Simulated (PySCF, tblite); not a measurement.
# C3H8OSeSi: geometry, infrared bands and NMR shifts

What infrared bands and NMR shifts should C3H8OSeSi (`C=CCO[SiH2][SeH]`) show?

Computed with tblite 0.8.0 and PySCF 2.14.0, with density-fitted response routines of our own, on a single molecule in the gas phase. Atoms count from 0, in the outputs and in this text.

**1. The starting structure**

14 atoms, charge 0, multiplicity 1; geometry from: force field or distance geometry start.

Bonds of the start (Å): C0–C1 1.32, C1–C2 1.52, C2–O3 1.36, O3–Si4 1.69, Si4–Se5 2.28, C0–H6 1.09, C0–H7 1.09, C1–H8 1.11, C2–H9 1.13, C2–H10 1.09, Si4–H11 1.48, Si4–H12 1.46, Se5–H13 1.56.

**2. Optimising the geometry with GFN2-xTB**

What the job is given:

```
{"job": {"kind": "relax", "xc": "GFN2-xTB", "basis": "xTB"}, "charge": 0, "multiplicity": 1}
C     -2.682000     0.239400    -0.976300
C     -1.906900     0.655900     0.001800
C     -0.400800     0.629400    -0.223900
O      0.085900    -0.209700     0.733600
Si     1.759100    -0.446700     0.739200
Se     2.944500     1.480100     0.992600
H     -3.772000     0.217800    -0.914800
H     -2.184300    -0.075600    -1.892200
H     -2.298700     0.993100     0.981200
H     -0.064000     1.695700    -0.080100
H     -0.190700     0.347800    -1.260700
H      2.082600    -1.301800     1.907700
H      2.260800    -1.144100    -0.441300
H      4.365900     1.198200     0.410900
```

Run with:

```
> OMP_NUM_THREADS=1 python probes_run.py task.json out
```

The driver reads the jobs from task.json and runs them one after another.

The log of the run:

```text
step      E/eV     max force
  0    -530.33527    3.351
  1    -530.59196    1.392
  2    -530.69936    1.068
  3    -530.74584    0.755
  4    -530.78193    0.611
  5    -530.81002    0.542
  6    -530.83851    0.464
  7    -530.84871    0.265
  8    -530.85495    0.180
  9    -530.85986    0.227
 10    -530.86564    0.263
 11    -530.87192    0.239
 12    -530.87695    0.181
 13    -530.88024    0.136
 14    -530.88283    0.130
 15    -530.88491    0.118
 16    -530.88639    0.103
 17    -530.88760    0.094
 18    -530.88897    0.094
 19    -530.89067    0.109
 20    -530.89232    0.101
 21    -530.89353    0.066
 22    -530.89441    0.065
 23    -530.89538    0.092
 24    -530.89666    0.129
 25    -530.89816    0.137
 26    -530.89974    0.110
 27    -530.90143    0.108
 28    -530.90347    0.149
 29    -530.90585    0.154
 30    -530.90801    0.107
 31    -530.90955    0.087
 32    -530.91069    0.093
 33    -530.91171    0.099
 34    -530.91275    0.078
 35    -530.91373    0.086
 36    -530.91449    0.072
 37    -530.91508    0.057
 38    -530.91559    0.058
 39    -530.91607    0.063
 40    -530.91647    0.047
 41    -530.91683    0.042
 42    -530.91710    0.043
 43    -530.91758    0.061
 44    -530.91803    0.061
 45    -530.91835    0.034
 46    -530.91854    0.032
 47    -530.91874    0.039
 48    -530.91906    0.053
 49    -530.91954    0.066
 50    -530.92013    0.070
 51    -530.92067    0.075
 52    -530.92122    0.057
 53    -530.92182    0.083
 54    -530.92214    0.118
 55    -530.92275    0.049
 56    -530.92310    0.041
 57    -530.92346    0.041
 58    -530.92376    0.055
 59    -530.92418    0.057
 60    -530.92461    0.039
 61    -530.92499    0.052
 62    -530.92525    0.048
 63    -530.92552    0.031
 64    -530.92572    0.026
 65    -530.92587    0.031
 66    -530.92600    0.032
 67    -530.92615    0.031
 68    -530.92629    0.027
 69    -530.92637    0.018
 70    -530.92642    0.017
 71    -530.92648    0.019
 72    -530.92656    0.023
 73    -530.92668    0.027
 74    -530.92680    0.032
 75    -530.92693    0.035
 76    -530.92712    0.035
 77    -530.92744    0.046
 78    -530.92793    0.059
 79    -530.92848    0.047
 80    -530.92893    0.049
 81    -530.92926    0.045
 82    -530.92953    0.039
 83    -530.92987    0.045
 84    -530.93017    0.042
 85    -530.93039    0.047
 86    -530.93058    0.037
 87    -530.93090    0.041
 88    -530.93141    0.052
 89    -530.93228    0.063
 90    -530.93312    0.058
 91    -530.93369    0.046
 92    -530.93384    0.116
 93    -530.93414    0.033
 94    -530.93429    0.034
 95    -530.93455    0.038
 96    -530.93467    0.035
 97    -530.93476    0.021
 98    -530.93487    0.019
 99    -530.93503    0.034
100    -530.93521    0.036
101    -530.93533    0.028
102    -530.93538    0.017
103    -530.93541    0.013
104    -530.93544    0.015
105    -530.93547    0.016
106    -530.93550    0.014
107    -530.93551    0.008
```

Hardware: 1 thread of Arm Neoverse N1, shared host.

The steps of the relaxation: (not every step is listed)

| step | energy from step 0 (eV) | largest force (eV/Å) |
| --- | --- | --- |
| 0 | 0.0000 | 3.3510 |
| 1 | -0.2567 | 1.3923 |
| 2 | -0.3641 | 1.0677 |
| 3 | -0.4106 | 0.7554 |
| 4 | -0.4467 | 0.6111 |
| 5 | -0.4747 | 0.5421 |
| 6 | -0.5032 | 0.4642 |
| 7 | -0.5134 | 0.2654 |
| 8 | -0.5197 | 0.1800 |
| 17 | -0.5523 | 0.0936 |
| 26 | -0.5645 | 0.1096 |
| 35 | -0.5785 | 0.0857 |
| 44 | -0.5828 | 0.0610 |
| 53 | -0.5865 | 0.0826 |
| 62 | -0.5900 | 0.0485 |
| 71 | -0.5912 | 0.0187 |
| 80 | -0.5937 | 0.0485 |
| 89 | -0.5970 | 0.0633 |
| 98 | -0.5996 | 0.0187 |
| 102 | -0.6001 | 0.0167 |
| 103 | -0.6001 | 0.0134 |
| 104 | -0.6002 | 0.0153 |
| 105 | -0.6002 | 0.0161 |
| 106 | -0.6002 | 0.0137 |
| 107 | -0.6002 | 0.0085 |

Close pairs (by a distance rule), those that changed most:

| bond | before (Å) | after (Å) | change (Å) |
| --- | --- | --- | --- |
| Se5–H13 | 1.561 | 1.429 | -0.133 |
| O3–Si4 | 1.690 | 1.606 | -0.084 |
| C2–O3 | 1.363 | 1.403 | +0.040 |
| Si4–H11 | 1.484 | 1.450 | -0.033 |
| C1–C2 | 1.523 | 1.496 | -0.027 |
| C1–H8 | 1.107 | 1.081 | -0.027 |
| C2–H9 | 1.127 | 1.103 | -0.024 |
| Si4–Se5 | 2.276 | 2.299 | +0.022 |

The next job starts from the end point, and lists it.

**3. Infrared spectrum with GFN2-xTB**

What the job is given:

```
{"job": {"kind": "ir", "xc": "GFN2-xTB", "basis": "xTB"}, "charge": 0, "multiplicity": 1}
C     -2.813432     0.480496    -0.895061
C     -1.812848     0.485340    -0.035559
C     -0.369184     0.457475    -0.425805
O      0.337982    -0.418638     0.410567
Si     1.910072    -0.496607     0.728805
Se     2.749481     1.641444     0.637504
H     -3.838943     0.521688    -0.571770
H     -2.646906     0.449621    -1.959434
H     -1.985622     0.511194     1.031166
H      0.053487     1.471634    -0.323619
H     -0.253362     0.145953    -1.470158
H      1.942980    -1.009878     2.084850
H      2.646847    -1.264757    -0.271672
H      4.078769     1.304588     1.038020
```

The log of the run:

```text
mode    cm-1     km/mol
  1      25.8      0.69
  2      47.2      1.92
  3      80.8      8.16
  4      95.2      3.57
  5     150.2     14.47
  6     225.8      2.45
  7     328.1      0.23
  8     357.7     45.76
  9     410.0     15.85
 10     500.3     55.11
 11     573.2     22.28
 12     586.1     28.61
 13     598.5     17.34
 14     705.4    479.46
 15     765.3    187.48
 16     844.7    157.01
 17     899.1     10.40
 18     934.7     21.76
 19     968.4      3.33
 20    1019.3     29.89
 21    1130.2     22.94
 22    1146.7    240.08
 23    1221.7      5.51
 24    1266.7      1.37
 25    1332.8      7.49
 26    1411.0      0.28
 27    1452.1      0.45
 28    1717.0      3.83
 29    2135.6    359.89
 30    2262.7    249.90
 31    2361.5    215.82
 32    2822.9     51.17
 33    2919.5     32.19
 34    3078.1     13.80
 35    3102.3     20.96
 36    3134.2     35.54
```

Hardware: 1 thread of Arm Neoverse N1, shared host.

The strongest bands and the atoms that carry them (share of the mass-weighted mode):

| cm⁻¹ | km/mol | atoms |
| --- | --- | --- |
| 500 | 55.1 | H11 55 %, H12 32 %, Si4 10 % |
| 705 | 479.5 | H12 61 %, H11 30 % |
| 765 | 187.5 | H11 47 %, H12 45 % |
| 845 | 157.0 | O3 27 %, C2 25 %, Si4 24 % |
| 1147 | 240.1 | O3 56 %, C2 32 % |
| 2136 | 359.9 | H13 99 % |
| 2263 | 249.9 | H12 96 % |
| 2362 | 215.8 | H11 97 % |

**4. Nuclear shieldings: PBE0/pcSseg-1**

Same as in step 3 but for these lines:

```diff
@@ -1,2 +1,2 @@
-{"job": {"kind": "ir", "xc": "GFN2-xTB", "basis": "xTB"}, "charge": 0, "multiplicity": 1}
+{"job": {"kind": "nmr", "xc": "PBE0", "basis": "pcSseg-1"}, "charge": 0, "multiplicity": 1}
 C     -2.813432     0.480496    -0.895061
```

Method: GIAO PBE0/pcSseg-1 NMR shielding, non-relativistic, gas phase.

The log of the run:

```text
coarse grid: 54240 points
cycle   1  E = -2884.4027967307  dE = -3.225e-01  |g| = 9.261e-01  |ddm| = 3.444e+00
cycle   2  E = -2884.2889504021  dE =  1.138e-01  |g| = 1.095e+00  |ddm| = 1.419e+00
cycle   3  E = -2884.4873402938  dE = -1.984e-01  |g| = 2.625e-01  |ddm| = 1.106e+00
cycle   4  E = -2884.4986481265  dE = -1.131e-02  |g| = 4.901e-02  |ddm| = 2.104e-01
cycle   5  E = -2884.4990823792  dE = -4.343e-04  |g| = 2.080e-02  |ddm| = 5.418e-02
cycle   6  E = -2884.4991840707  dE = -1.017e-04  |g| = 6.492e-03  |ddm| = 1.948e-02
cycle   7  E = -2884.4991942090  dE = -1.014e-05  |g| = 1.311e-03  |ddm| = 5.683e-03
cycle   8  E = -2884.4991945687  dE = -3.597e-07  |g| = 2.453e-04  |ddm| = 1.163e-03
final grid: 112808 points
cycle   9  E = -2884.4992055326  dE = -2.872e-08  |g| = 2.600e-04  |ddm| = 1.317e-03
cycle  10  E = -2884.4992055306  dE =  2.045e-09  |g| = 2.902e-04  |ddm| = 5.271e-04
cycle  11  E = -2884.4992055450  dE = -1.445e-08  |g| = 3.529e-05  |ddm| = 2.612e-04
cycle  12  E = -2884.4992055454  dE = -3.233e-10  |g| = 8.152e-06  |ddm| = 3.478e-05
converged SCF energy = -2884.4992055454

GIAO shielding tensors (ppm)
atom      isotropic    diamagn.    paramagn.     s11        s22        s33       span
  0 C       65.266     252.980    -187.713    -48.404     78.966    165.237    213.640
  1 C       39.401     254.904    -215.503    -79.539     51.275    146.467    226.007
  2 C      115.956     244.414    -128.458     92.245    107.534    148.088     55.844
  3 O      309.001     398.511     -89.510    263.912    318.375    344.714     80.802
  4 Si     361.898     879.153    -517.255    324.318    345.493    415.883     91.565
  5 Se    2252.126    3002.318    -750.192   2000.986   2107.375   2648.016    647.030
  6 H       26.278      27.841      -1.563     23.306     25.376     30.154      6.848
  7 H       26.219      30.600      -4.380     22.860     25.452     30.347      7.487
  8 H       25.328      30.977      -5.648     22.673     24.262     29.050      6.377
  9 H       27.119      30.980      -3.861     20.594     28.608     32.155     11.561
 10 H       27.395      31.266      -3.871     23.346     26.347     32.492      9.145
 11 H       25.921      29.016      -3.095     21.520     24.431     31.812     10.293
 12 H       25.578      28.773      -3.195     20.942     24.198     31.592     10.650
 13 H       32.127      29.647       2.481     22.684     25.018     48.680     25.996
```

It took 45 s on 1 thread of Arm Neoverse N1, shared host; peak memory 0.77 GiB.

The references, computed at this level on geometries of the same kind, shield at (ppm): 1H TMS 31.72, 13C TMS 186.9, 29Si TMS 349.2, 17O H2O 336.1, 77Se Me2Se 1758. Their shielding less the atom's gives the shift. The references are single molecules in the gas phase, so shifts against H2O, NH3, PH3, H3PO4 or CFCl3 are not on the usual liquid scales and can be off by tens of ppm. Atoms listed in one row are averaged.

| atoms | environment | σ (ppm) | δ (ppm) |
| --- | --- | --- | --- |
| C1 | alkene CH | 39.4 | 147.5 |
| C0 | terminal =CH2 carbon | 65.3 | 121.7 |
| C2 | allylic sp3 CH2 bonded to O | 116.0 | 71.0 |
| H8 | hydrogen on an alkene CH | 25.33 | 6.39 |
| H11, H12 | hydrogen on a silicon bonded to O, Se | 25.75 | 5.97 |
| H7 | hydrogen on a terminal =CH2 carbon | 26.22 | 5.50 |
| H6 | hydrogen on a terminal =CH2 carbon | 26.28 | 5.44 |
| H9, H10 | hydrogen on an allylic sp3 CH2 bonded to O | 27.26 | 4.46 |
| H13 | hydrogen on a selenium bonded to Si | 32.13 | -0.41 |
| O3 | oxygen bonded to C, Si | 309.0 | 27.1 |
| Si4 | silicon bonded to O, Se, 2 H | 361.9 | -12.7 |
| Se5 | selenium bonded to Si, H | 2252 | -494 |

The run also stored atomic charges by several schemes (e):

| atoms | Mulliken | IAO | Hirshfeld | ESP fit |
| --- | --- | --- | --- | --- |
| C0 | -0.15 | -0.32 | -0.10 | -0.47 |
| C1 | -0.24 | -0.13 | -0.04 | -0.05 |
| C2 | 0.11 | -0.05 | 0.01 | -0.17 |
| O3 | -0.63 | -0.64 | -0.22 | -0.20 |
| Si4 | 0.86 | 0.92 | 0.37 | 0.26 |
| Se5 | -0.48 | -0.28 | -0.12 | -0.39 |

Mayer bond orders: C0–C1 1.99, C1–C2 1.03, C2–O3 0.86, O3–Si4 1.01, Si4–Se5 0.92.

**5. Results**

| quantity | value |
| --- | --- |
| strongest single infrared mode (GFN2-xTB) | 705 cm⁻¹, 479 km/mol |
| zero-point energy (GFN2-xTB) | 60.9 kcal/mol |
| 13C shifts against TMS (PBE0/pcSseg-1) | 147.5, 121.7, 71.0 ppm |
| 1H shifts against TMS (PBE0/pcSseg-1, means over atoms taken as alike) | 6.39, 5.97, 5.50, 5.44, 4.46, -0.41 ppm |
| 17O shifts against H2O (PBE0/pcSseg-1) | 27.1 ppm |
| 29Si shifts against TMS (PBE0/pcSseg-1) | -12.7 ppm |
| 77Se shifts against Me2Se (PBE0/pcSseg-1) | -494 ppm |

What this shows: Over 107 steps the energy fell by 0.600 eV; of the close pairs, Se5–H13 changed most, 1.561 to 1.429 Å. No mode is imaginary among the 36: a minimum at this level. The strongest single mode, at 705 cm⁻¹, moves mainly H12. GFN2-xTB is a fitted tight-binding method: band positions and strengths are rough. Its intensities can rank the bands wrongly. C1 (alkene CH) lies farthest downfield among carbon, at 147.5 ppm; an sp2 carbon of a C=C bond. The most deshielded hydrogen is H8 (hydrogen on an alkene CH), at 6.39 ppm: a vinylic proton, deshielded by the sp2 carbon and the C=C anisotropy. At PBE0/pcSseg-1: Shielding is most anisotropic at Se5 (span 647 ppm, paramagnetic term -750 ppm). Spin-orbit coupling is left out, which matters for shieldings and couplings at and beside the heavy atoms.
